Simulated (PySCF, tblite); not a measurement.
**C4H10GeOSi: geometry, infrared bands and NMR shifts**

What infrared bands and NMR shifts should C4H10GeOSi (`C=C[C@@H]1[SiH2][C@H]1[O][GeH3]`) show?

Computed with tblite 0.8.0 and PySCF 2.14.0, with density-fitted response routines of our own, on a single molecule in the gas phase. Atoms are numbered from 0 throughout.

## Step 1: The starting structure

17 atoms, charge 0, multiplicity 1; geometry from: force field or distance geometry start.

Bonds of the start (Å): C0–C1 1.34, C1–C2 1.50, C2–Si3 1.88, Si3–C4 1.89, C4–O5 1.41, O5–Ge6 1.80, C4–C2 1.48, C0–H7 1.08, C0–H8 1.09, C1–H9 1.09, C2–H10 1.11, Si3–H11 1.47, Si3–H12 1.49, C4–H13 1.11, Ge6–H14 1.55, Ge6–H15 1.56, Ge6–H16 1.55.

## Step 2: Optimising the geometry with GFN2-xTB

What the job is given:

```
{"job": {"kind": "relax", "xc": "GFN2-xTB", "basis": "xTB"}, "charge": 0, "multiplicity": 1}
C     -0.722500     2.096600     0.906600
C     -1.443500     1.025000     0.556900
C     -0.910200     0.047900    -0.450200
Si    -1.614300    -1.692200    -0.279500
C      0.070900    -0.918200     0.094600
O      1.026500    -1.330100    -0.850000
Ge     2.454100    -0.247000    -0.640800
H      0.247600     2.296300     0.468800
H     -1.119700     2.795600     1.639000
H     -2.418300     0.860000     1.021700
H     -0.746300     0.409300    -1.491700
H     -1.504100    -2.596100    -1.431800
H     -2.276800    -2.030800     1.011300
H      0.351800    -0.898700     1.163800
H      2.076800     1.199400    -1.068000
H      2.901400    -0.248400     0.858900
H      3.619500    -0.756500    -1.519700
```

Started as:

```console
$ OMP_NUM_THREADS=1 python probes_run.py task.json out
```

This one command runs all jobs of the session in turn.

The log of the run:

```text
step      E/eV     max force
  0    -579.27917    1.888
  1    -579.43389    1.225
  2    -579.58734    1.316
  3    -579.63823    0.669
  4    -579.66323    0.428
  5    -579.68395    0.335
  6    -579.69605    0.286
  7    -579.71297    0.260
  8    -579.72540    0.302
  9    -579.73511    0.300
 10    -579.74297    0.232
 11    -579.75067    0.190
 12    -579.75698    0.171
 13    -579.76214    0.176
 14    -579.76695    0.186
 15    -579.77149    0.155
 16    -579.77515    0.169
 17    -579.77794    0.138
 18    -579.78075    0.138
 19    -579.78447    0.162
 20    -579.78862    0.155
 21    -579.79194    0.129
 22    -579.79419    0.102
 23    -579.79602    0.099
 24    -579.79805    0.127
 25    -579.80025    0.124
 26    -579.80210    0.100
 27    -579.80352    0.102
 28    -579.80483    0.090
 29    -579.80610    0.077
 30    -579.80724    0.076
 31    -579.80825    0.069
 32    -579.80912    0.059
 33    -579.80984    0.056
 34    -579.81050    0.066
 35    -579.81128    0.073
 36    -579.81236    0.099
 37    -579.81376    0.130
 38    -579.81527    0.134
 39    -579.81673    0.108
 40    -579.81813    0.116
 41    -579.81956    0.101
 42    -579.82098    0.087
 43    -579.82229    0.087
 44    -579.82364    0.099
 45    -579.82553    0.138
 46    -579.82823    0.150
 47    -579.83114    0.122
 48    -579.83381    0.124
 49    -579.83645    0.151
 50    -579.83937    0.187
 51    -579.84327    0.174
 52    -579.84740    0.213
 53    -579.85141    0.168
 54    -579.85594    0.148
 55    -579.86087    0.174
 56    -579.86391    0.144
 57    -579.86824    0.128
 58    -579.87013    0.142
 59    -579.87227    0.128
 60    -579.87556    0.123
 61    -579.87886    0.154
 62    -579.88255    0.171
 63    -579.88620    0.130
 64    -579.88944    0.131
 65    -579.89193    0.126
 66    -579.89386    0.089
 67    -579.89524    0.075
 68    -579.89625    0.087
 69    -579.89752    0.091
 70    -579.89928    0.119
 71    -579.90145    0.121
 72    -579.90341    0.103
 73    -579.90510    0.099
 74    -579.90663    0.110
 75    -579.90974    0.163
 76    -579.91416    0.209
 77    -579.92051    0.232
 78    -579.92714    0.196
 79    -579.93270    0.170
 80    -579.93614    0.149
 81    -579.93775    0.226
 82    -579.93720    0.289
 83    -579.94177    0.137
 84    -579.94283    0.146
 85    -579.94526    0.180
 86    -579.94718    0.137
 87    -579.94926    0.100
 88    -579.95006    0.085
 89    -579.95069    0.081
 90    -579.95148    0.082
 91    -579.95321    0.096
 92    -579.95402    0.071
 93    -579.95444    0.083
 94    -579.95486    0.057
 95    -579.95513    0.050
 96    -579.95566    0.040
 97    -579.95613    0.055
 98    -579.95669    0.077
 99    -579.95706    0.070
100    -579.95734    0.044
101    -579.95754    0.029
102    -579.95776    0.041
103    -579.95795    0.041
104    -579.95808    0.029
105    -579.95817    0.023
106    -579.95825    0.024
107    -579.95833    0.021
108    -579.95843    0.026
109    -579.95852    0.021
110    -579.95859    0.023
111    -579.95866    0.024
112    -579.95871    0.021
113    -579.95877    0.019
114    -579.95885    0.024
115    -579.95896    0.029
116    -579.95910    0.028
117    -579.95927    0.029
118    -579.95947    0.038
119    -579.95968    0.038
120    -579.95990    0.037
121    -579.96012    0.040
122    -579.96036    0.039
123    -579.96059    0.040
124    -579.96083    0.050
125    -579.96108    0.052
126    -579.96131    0.041
127    -579.96150    0.038
128    -579.96164    0.025
129    -579.96172    0.020
130    -579.96177    0.014
131    -579.96181    0.013
132    -579.96183    0.011
133    -579.96185    0.011
134    -579.96186    0.011
135    -579.96188    0.009
```

Relaxation path: (not every step is listed)

```
step  energy from step 0 (eV)  largest force (eV/Å)
   0                   0.0000                1.8878
   1                  -0.1547                1.2249
   2                  -0.3082                1.3158
   3                  -0.3591                0.6692
   4                  -0.3841                0.4282
   5                  -0.4048                0.3350
   6                  -0.4169                0.2863
   7                  -0.4338                0.2599
   8                  -0.4462                0.3021
  20                  -0.5095                0.1555
  32                  -0.5299                0.0591
  44                  -0.5445                0.0994
  56                  -0.5847                0.1439
  68                  -0.6171                0.0869
  80                  -0.6570                0.1495
  92                  -0.6748                0.0712
 104                  -0.6789                0.0291
 116                  -0.6799                0.0282
 128                  -0.6825                0.0254
 130                  -0.6826                0.0145
 131                  -0.6826                0.0132
 132                  -0.6827                0.0112
 133                  -0.6827                0.0106
 134                  -0.6827                0.0110
 135                  -0.6827                0.0090
```

Distances of close pairs at the start and the end, largest changes first:

```
   bond  before (Å)  after (Å)  change (Å)
Ge6–H15       1.565      1.504      -0.061
Ge6–H16       1.546      1.488      -0.058
  C2–C4       1.481      1.537      +0.056
 O5–Ge6       1.804      1.749      -0.055
Ge6–H14       1.555      1.506      -0.049
  C1–C2       1.501      1.461      -0.040
Si3–H12       1.490      1.451      -0.039
 C2–H10       1.115      1.087      -0.027
```

The end geometry stands in the next job.

## Step 3: Vibrational analysis with GFN2-xTB

What the job is given:

```
{"job": {"kind": "ir", "xc": "GFN2-xTB", "basis": "xTB"}, "charge": 0, "multiplicity": 1}
C     -1.252407     2.323041     0.786442
C     -1.159152     1.007598     0.919704
C     -0.673831     0.098956    -0.116457
Si    -1.561950    -1.541799    -0.516678
C      0.087991    -1.162887     0.317513
O      1.271476    -1.478131    -0.352701
Ge     2.620908    -0.427463    -0.717782
H     -0.956345     2.820781    -0.122534
H     -1.627289     2.950608     1.575959
H     -1.466097     0.535429     1.845411
H     -0.214809     0.607678    -0.960894
H     -1.529867    -1.977941    -1.897526
H     -2.679828    -1.909823     0.331272
H      0.189930    -1.271698     1.396372
H      2.236493     0.628351    -1.719796
H      3.151313     0.236206     0.523311
H      3.556466    -1.426876    -1.301526
```

The log of the run:

```text
mode    cm-1     km/mol
  1     -39.9      1.18
  2      51.8      0.30
  3     100.1      0.29
  4     123.8      1.38
  5     176.4      1.27
  6     226.2      1.15
  7     234.5      1.50
  8     354.1      0.93
  9     414.3      4.78
 10     443.4     16.27
 11     467.6     26.96
 12     505.3    143.56
 13     542.9    138.65
 14     563.6     93.61
 15     602.1     13.71
 16     610.5    107.73
 17     705.7    114.37
 18     725.2     16.93
 19     734.2    335.79
 20     759.6    103.32
 21     795.8    169.56
 22     831.8    158.20
 23     860.5      5.47
 24     891.3     78.24
 25     963.8     20.19
 26     991.5     30.20
 27    1016.7      6.86
 28    1062.3     65.27
 29    1122.8     39.00
 30    1176.8     67.28
 31    1220.0      4.28
 32    1292.2      7.91
 33    1315.3     25.48
 34    1418.8     15.22
 35    1684.9     48.12
 36    1914.8    102.64
 37    1972.6    519.16
 38    2093.0    378.81
 39    2370.7    157.88
 40    2395.7    360.81
 41    2931.4     42.66
 42    2989.6     38.95
 43    3039.5     49.13
 44    3098.9     23.71
 45    3128.4     53.60
```

Which atoms move in the most intense modes:

```
cm⁻¹  km/mol                                  atoms
 505   143.6           H12 44 %, H11 39 %, Si3 11 %
 734   335.8  C4 21 %, Si3 20 %, H15 14 %, H14 14 %
 796   169.6           H16 54 %, H15 22 %, H14 21 %
 832   158.2                     H14 52 %, H15 40 %
1973   519.2                     H15 55 %, H14 43 %
2093   378.8                               H16 93 %
2371   157.9                     H12 86 %, H11 12 %
2396   360.8                     H11 85 %, H12 11 %
```

## Step 4: NMR shieldings: PBE0/pcSseg-1

The job, as its differences from that of step 3:

```diff
@@ -1,2 +1,2 @@
-{"job": {"kind": "ir", "xc": "GFN2-xTB", "basis": "xTB"}, "charge": 0, "multiplicity": 1}
+{"job": {"kind": "nmr", "xc": "PBE0", "basis": "pcSseg-1"}, "charge": 0, "multiplicity": 1}
 C     -1.252407     2.323041     0.786442
```

Level: GIAO PBE0/pcSseg-1 NMR shielding, non-relativistic, gas phase.

The log of the run:

```text
coarse grid: 64448 points
cycle   1  E = -2599.0175957338  dE =  2.156e-01  |g| = 1.107e+00  |ddm| = 3.880e+00
cycle   2  E = -2598.7766945927  dE =  2.409e-01  |g| = 1.539e+00  |ddm| = 1.936e+00
cycle   3  E = -2599.1472092588  dE = -3.705e-01  |g| = 2.947e-01  |ddm| = 1.512e+00
cycle   4  E = -2599.1625340069  dE = -1.532e-02  |g| = 7.260e-02  |ddm| = 2.838e-01
cycle   5  E = -2599.1633136733  dE = -7.797e-04  |g| = 1.194e-02  |ddm| = 6.897e-02
cycle   6  E = -2599.1633446471  dE = -3.097e-05  |g| = 5.027e-03  |ddm| = 1.603e-02
cycle   7  E = -2599.1633501538  dE = -5.507e-06  |g| = 7.335e-04  |ddm| = 4.777e-03
final grid: 134728 points
cycle   8  E = -2599.1633905195  dE =  1.890e-08  |g| = 9.374e-04  |ddm| = 2.574e-03
cycle   9  E = -2599.1633902753  dE =  2.442e-07  |g| = 1.381e-03  |ddm| = 2.134e-03
cycle  10  E = -2599.1633907222  dE = -4.469e-07  |g| = 1.246e-04  |ddm| = 1.270e-03
cycle  11  E = -2599.1633907250  dE = -2.809e-09  |g| = 2.558e-05  |ddm| = 1.108e-04
cycle  12  E = -2599.1633907251  dE = -1.278e-10  |g| = 7.214e-06  |ddm| = 2.849e-05
converged SCF energy = -2599.1633907251

GIAO shielding tensors (ppm)
atom      isotropic    diamagn.    paramagn.     s11        s22        s33       span
  0 C       70.841     254.108    -183.268    -39.944     92.155    160.312    200.256
  1 C       40.556     253.906    -213.350    -82.391     51.850    152.208    234.598
  2 C      157.657     255.701     -98.044    124.947    142.311    205.714     80.767
  3 Si     478.592     882.150    -403.558    393.423    399.015    643.339    249.916
  4 C      120.654     249.187    -128.533     73.780     98.818    189.363    115.583
  5 O      330.145     400.331     -70.186    283.513    325.709    381.214     97.702
  6 Ge    1427.364    2756.825   -1329.461   1292.729   1347.509   1641.854    349.126
  7 H       26.269      32.192      -5.922     22.500     25.534     30.774      8.274
  8 H       26.527      28.838      -2.311     23.260     25.429     30.894      7.634
  9 H       26.284      32.035      -5.752     23.413     24.491     30.947      7.534
 10 H       29.599      35.414      -5.814     25.598     29.311     33.889      8.291
 11 H       28.755      30.884      -2.129     23.592     27.308     35.365     11.773
 12 H       29.042      30.682      -1.641     23.900     26.431     36.793     12.892
 13 H       27.525      32.437      -4.913     22.256     27.474     32.845     10.589
 14 H       26.805      30.156      -3.352     19.555     23.927     36.932     17.378
 15 H       26.953      29.406      -2.453     20.673     22.536     37.649     16.976
 16 H       27.299      28.809      -1.509     19.997     22.799     39.102     19.106
```

It took 69 s on 1 thread of Arm Neoverse N1, shared host; peak memory 0.84 GiB.

The references, computed at this level on geometries of the same kind, shield at (ppm): ¹H TMS 31.72, ¹³C TMS 186.9, ²⁹Si TMS 349.2, ¹⁷O H2O 336.1, ⁷³Ge GeMe4 1331. Their shielding less the atom's gives the shift. The references are single molecules in the gas phase, so shifts against H2O, NH3, PH3, H3PO4 or CFCl3 are not on the usual liquid scales and can be off by tens of ppm. Atoms listed in one row are averaged.

```
        atoms                                                environment  σ (ppm)  δ (ppm)
           C1                                                  alkene CH     40.6    146.4
           C0                                       terminal =CH2 carbon     70.8    116.1
           C4                                 three-membered-ring carbon    120.7     66.3
           C2                                 three-membered-ring carbon    157.7     29.3
           H7                         hydrogen on a terminal =CH2 carbon    26.27     5.45
           H9                                   hydrogen on an alkene CH    26.28     5.43
           H8                         hydrogen on a terminal =CH2 carbon    26.53     5.19
H14, H15, H16                        hydrogen on a germanium bonded to O    27.02     4.70
          H13                   hydrogen on a three-membered-ring carbon    27.52     4.19
          H11  hydrogen on a silicon bonded to 2 C, in a 3-membered ring    28.76     2.96
          H12  hydrogen on a silicon bonded to 2 C, in a 3-membered ring    29.04     2.68
          H10                   hydrogen on a three-membered-ring carbon    29.60     2.12
          Si3           silicon bonded to 2 C, 2 H, in a 3-membered ring    478.6   -129.4
           O5                                     oxygen bonded to C, Ge    330.1      5.9
          Ge6                                 germanium bonded to O, 3 H     1427      -96
```

Charges from the same density, by scheme (e):

```
atoms  Mulliken    IAO  Hirshfeld  ESP fit
   C0     -0.15  -0.34      -0.12    -0.55
   C1     -0.13  -0.12      -0.05     0.05
   C2     -0.46  -0.37      -0.12    -0.31
  Si3      0.54   0.62       0.30     0.14
   C4      0.01  -0.14      -0.05    -0.17
   O5     -0.70  -0.60      -0.24    -0.35
  Ge6      0.53   0.73       0.39     0.49
```

Mayer bond orders: C0–C1 1.95, C1–C2 1.04, C2–Si3 0.87, Si3–C4 0.92, C4–O5 0.90, O5–Ge6 0.81, C4–C2 0.85.

Ring of atoms C2, Si3, C4: NICS(0) -25.3, NICS(1) -7.7, NICS(1)zz -15.6 ppm (means of both faces).

The two faces differ (NICS(1)zz -18.7 and -12.5 ppm).

In rings of three or four atoms NICS is ruled by the nearby σ bonds, so it says little on aromaticity.

## Step 5: What came out

```
                                                              quantity                                               value
                             strongest single infrared mode (GFN2-xTB)                               1973 cm⁻¹, 519 km/mol
                                          zero-point energy (GFN2-xTB)                                       72.8 kcal/mol
                                ¹³C shifts against TMS (PBE0/pcSseg-1)                        146.4, 116.1, 66.3, 29.3 ppm
¹H shifts against TMS (PBE0/pcSseg-1, means over atoms taken as alike)  5.45, 5.43, 5.19, 4.70, 4.19, 2.96, 2.68, 2.12 ppm
                               ²⁹Si shifts against TMS (PBE0/pcSseg-1)                                          -129.4 ppm
                                ¹⁷O shifts against H2O (PBE0/pcSseg-1)                                             5.9 ppm
                             ⁷³Ge shifts against GeMe4 (PBE0/pcSseg-1)                                             -96 ppm
```

Over 135 steps the energy fell by 0.683 eV; of the close pairs, Ge6–H15 changed most, 1.565 to 1.504 Å. The lowest mode is imaginary (40i cm⁻¹), so the xTB geometry is not a minimum. The strongest single mode, at 1973 cm⁻¹, moves mainly H15 and H14. GFN2-xTB is a fitted tight-binding method: band positions and strengths are rough. Its intensities can rank the bands wrongly. The most deshielded carbon is C1 (alkene CH), at 146.4 ppm: the olefinic region. At PBE0/pcSseg-1: Shielding is most anisotropic at Ge6 (span 349 ppm, paramagnetic term -1329 ppm). Spin-orbit coupling is left out, which matters for shieldings and couplings at and beside the heavy atoms.
